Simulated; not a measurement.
# Fe (P6_3/mmc): which magnetic order lies lowest

One table from this session's results is given with a row withheld; the runs are named, their logs left out.

Computed with an electronic-structure code (DFT r²SCAN, scalar-relativistic, plane waves, PAW, unless a step's input says otherwise).

## The system as given

The structure is hexagonal, space group P6_3/mmc (No. 194). The conventional cell has a = 2.540 Å, b = 2.540 Å, c = 4.388 Å, α = 90.00°, β = 90.00°, γ = 120.00°. Around Fe (site symmetry -6m2) lie 12 Fe at 2.54 to 2.64 Å.

Structure file:

```
CELL_PARAMETERS angstrom
2.54025 0.00000 0.00000
-1.27012 2.19992 0.00000
0.00000 0.00000 4.38790
ATOMIC_POSITIONS crystal
Fe 0.33333 0.66667 0.25000
Fe 0.66667 0.33333 0.75000
```

This cell comes from an earlier session at r²SCAN: 12.261 Å³/atom at 0.00 GPa, on a 20×20×12 mesh.

Set-up of the first run:

The input, input.yaml:

```yaml
crystal:
  lattice:
    - [2.5402456716, 0.0, 0.0]
    - [-1.2701228358, 2.1999172835, 0.0]
    - [0.0, 0.0, 4.3878980613]
  atoms:
    - { symbol: Fe, position: [0.3333333333, 0.6666666667, 0.25], spin: 2.5 }
    - { symbol: Fe, position: [0.6666666667, 0.3333333333, 0.75], spin: -2.5 }
basis:
  ecutwfc: 500
  ecutrho_ratio: 4
kpoints:
  mp_grid: { grid: [20, 20, 12] }
hamiltonian:
  xc: r2scan
scf:
  occupations: { method: gaussian, width: 0.05 }
  lower_state_search: "off"
output:
  forces: true
  stress: true
  eigenvalues: true
  populations: true
magnetization:
  spin_polarized: true
```

Command:

```bash
> dft run input.yaml --threads 1 --pin off --max-ram 2560MiB --backend cpu --events-out ev --progress --plain --runs-dir out
```

Among the steps run: Antiferromagnetic, in the cell as typed; Ferromagnetic, larger cell; Antiferromagnetic, propagation vector (0, 0, 1/2); Antiferromagnetic, propagation vector (0, 1/2, 0); No spin polarisation.

One table of the session follows, with a row left open; its other results are not shown here.

| order | above the lowest (meV/atom) | largest moment (μB) | pressure (GPa) |
| --- | --- | --- | --- |
| ferromagnetic | 0.0 | 2.92 | 0.0 |
| antiferromagnetic, in the cell as typed | ? | ? | ? |
| antiferromagnetic, propagation vector (0, 0, 1/2) | 115.4 | 2.80 | -3.5 |
| antiferromagnetic, propagation vector (0, 1/2, 0) | 265.7 | 2.60 | -9.1 |
| no spin polarisation | 939.4 | 0.00 | -41.3 |

Q: Estimate the row for antiferromagnetic, in the cell as typed from the others.

The run gave: above the lowest (meV/atom): 238.3; largest moment (μB): 2.80; pressure (GPa): -5.2. In the column «above the lowest (meV/atom)» it lies between antiferromagnetic, propagation vector (0, 0, 1/2) (115.4) and antiferromagnetic, propagation vector (0, 1/2, 0) (265.7).

The first row is the run of the earlier session that started with parallel moments (-4485.7239 eV/atom). A larger cell is measured against the parallel state in that same cell where that was run, so that mesh errors cancel.

Limits of these values: Only these orders were tried, at zero temperature; the one found in experiment may not be among them. Warnings in the runs' records: stability check not made.

Wall-clock times, where recorded: r2SCAN single point (6 runs, 2 to 4 atoms), 17 s to 3.2 min each; r2SCAN fixed-volume relaxation (2 atoms), 3 min. They ran on one thread of Intel Xeon at 2.7 GHz. The times give a sense of scale, and aren't a controlled comparison. The hosts were shared with other jobs. The program was a development build.
